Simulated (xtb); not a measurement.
**CH6BNSi (SMILES B[SiH2]N=C): GFN2-xTB**

We compute a structure relaxation of CH6BNSi. 

The results are computed with xtb 6.7.1.

5 further runs of the same task are left out: 5 set aside as unsound or not needed.

**1. The structure to begin with**

CH6BNSi has 10 atoms, charge 0, and is taken as a singlet. As SMILES, `B[SiH2]N=C`. All atoms were displaced at random from a relaxed shape. The run starts from this shape.

Bond lengths: B1–Si2 2.011 Å, Si2–N3 1.733 Å, N3–C4 1.281 Å, B1–H5 1.296 Å, B1–H6 1.119 Å, Si2–H7 1.523 Å, Si2–H8 1.448 Å, C4–H9 1.058 Å, C4–H10 1.131 Å. Some angles: B1–Si2–N3 106.8°, Si2–N3–C4 127.2°, B1–Si2–H7 110.1°, B1–Si2–H8 113.1°, N3–Si2–H7 120.9°, N3–Si2–H8 102.0°, Si2–B1–H5 114.0°, Si2–B1–H6 124.3°, N3–C4–H9 116.6°, N3–C4–H10 129.0°.

**2. A geometry optimisation at GFN2-xTB**

Input file struc.xyz:

```xyz
10

B     -1.61555000     0.76703000    -0.88784000
Si    -0.34269000    -0.66708000    -0.28329000
N      0.50557000    -0.03876000     1.09124000
C      1.75589000     0.22737000     1.17538000
H     -2.51180000     0.35570000    -1.72843000
H     -1.63575000     1.80707000    -0.47622000
H      0.41403000    -1.23204000    -1.47834000
H     -1.01214000    -1.82149000     0.27821000
H      2.09227000     0.63635000     2.09097000
H      2.56901000     0.07908000     0.40322000
```

On the command line:

```console
$ xtb struc.xyz --opt lax --chrg 0 > struc.out 2> xtb.err
```

The log of the run:

```text
* xtb version 6.7.1
[...]
          :  # basis functions                  28          :
[...]
          :  # electrons                        22          :
[...]
          :  Hamiltonian                  GFN2-xTB          :
[...]
          :  net charge                          0          :
          :  unpaired electrons                  0          :
[...]
   *** convergence criteria satisfied after 13 iterations ***
[...]
   *** GEOMETRY OPTIMIZATION CONVERGED AFTER 9 ITERATIONS ***
[...]
   *** convergence criteria satisfied after 3 iterations ***
[...]
         ::                     SUMMARY                     ::
         :::::::::::::::::::::::::::::::::::::::::::::::::::::
         :: total energy             -11.033656253143 Eh    ::
         :: gradient norm              0.001207963690 Eh/a0 ::
         :: HOMO-LUMO gap              2.057578434315 eV    ::
         ::.................................................::
         :: SCC energy               -11.180991062940 Eh    ::
         :: -> isotropic ES            0.031379988474 Eh    ::
         :: -> anisotropic ES          0.005797180012 Eh    ::
         :: -> anisotropic XC          0.008540755080 Eh    ::
         :: -> dispersion             -0.005227870463 Eh    ::
         :: repulsion energy           0.147334809798 Eh    ::
         :: add. restraining           0.000000000000 Eh    ::
         :: total charge              -0.000000000000 e     ::
         :::::::::::::::::::::::::::::::::::::::::::::::::::::
[...]
        11        2.0000           -0.3603959              -9.8069 (HOMO)
        12                         -0.2847812              -7.7493 (LUMO)
[...]
     #   Z          covCN         q      C6AA      α(0)
     1   5 B        2.818     0.184    18.495     7.184
     2  14 Si       3.632     0.412    99.892    19.173
     3   7 N        1.731    -0.290    28.272     7.867
     4   6 C        2.804     0.051    26.847     8.489
     5   1 H        0.939    -0.104     5.698     3.732
     6   1 H        0.940    -0.092     5.271     3.589
     7   1 H        0.912    -0.116     6.177     3.888
     8   1 H        0.916    -0.101     5.588     3.697
     9   1 H        0.925     0.043     2.410     2.428
    10   1 H        0.924     0.012     2.854     2.642
[...]
molecular dipole:
                 x           y           z       tot (Debye)
 q only:        0.082       0.046      -0.145
   full:        0.177       0.312      -0.313       1.210
molecular quadrupole (traceless):
[...]
          | TOTAL ENERGY              -11.033656253143 Eh   |
          | GRADIENT NORM               0.001207963690 Eh/α |
          | HOMO-LUMO GAP               2.057578434315 eV   |
           -------------------------------------------------
[...]
```

Standard error:

```text
normal termination of xtb
```

Run time: 0.32 s. Hardware: 1 thread of Intel Xeon at 2.50GHz (Skylake/Cascade Lake), shared host.

The path in brief:

| step | energy from the first frame kept (eV) |
| --- | --- |
| 0 | 0.0000 |
| 1 | -0.3199 |
| 2 | -0.2961 |
| 3 | -0.3671 |
| 4 | -0.3683 |
| 5 | -0.3704 |
| 6 | -0.3707 |
| 7 | -0.3714 |
| 8 | -0.3718 |

After the run. Bond lengths: B1–Si2 1.955 Å, Si2–N3 1.728 Å, N3–C4 1.246 Å, B1–H5 1.171 Å, B1–H6 1.168 Å, Si2–H7 1.485 Å, Si2–H8 1.472 Å, C4–H9 1.088 Å, C4–H10 1.096 Å. Some angles: B1–Si2–N3 108.4°, Si2–N3–C4 135.3°, B1–Si2–H7 113.5°, B1–Si2–H8 115.7°, N3–Si2–H7 113.9°, N3–Si2–H8 99.2°, Si2–B1–H5 119.8°, Si2–B1–H6 123.2°, N3–C4–H9 119.8°, N3–C4–H10 124.8°.

**3. Summary of results**

At GFN2-xTB:

| quantity | value |
| --- | --- |
| total energy at the end | -11.03366 Eh |
| dipole moment | 1.21 D |
| HOMO energy | -9.81 eV |
| LUMO energy | -7.75 eV |
| HOMO–LUMO gap | 2.06 eV |
| dispersion energy | -13.73 kJ/mol |
| mean polarisability (D4 model) | 62.7 bohr³ |

In words: At the final geometry: Bond lengths: B1–Si2 1.955 Å, Si2–N3 1.728 Å, N3–C4 1.246 Å, B1–H5 1.171 Å, B1–H6 1.168 Å, Si2–H7 1.485 Å, Si2–H8 1.472 Å, C4–H9 1.088 Å, C4–H10 1.096 Å. Some angles: B1–Si2–N3 108.4°, Si2–N3–C4 135.3°, B1–Si2–H7 113.5°, B1–Si2–H8 115.7°, N3–Si2–H7 113.9°, N3–Si2–H8 99.2°, Si2–B1–H5 119.8°, Si2–B1–H6 123.2°, N3–C4–H9 119.8°, N3–C4–H10 124.8°. The optimisation took 9 steps and changed the energy by -0.372 eV.
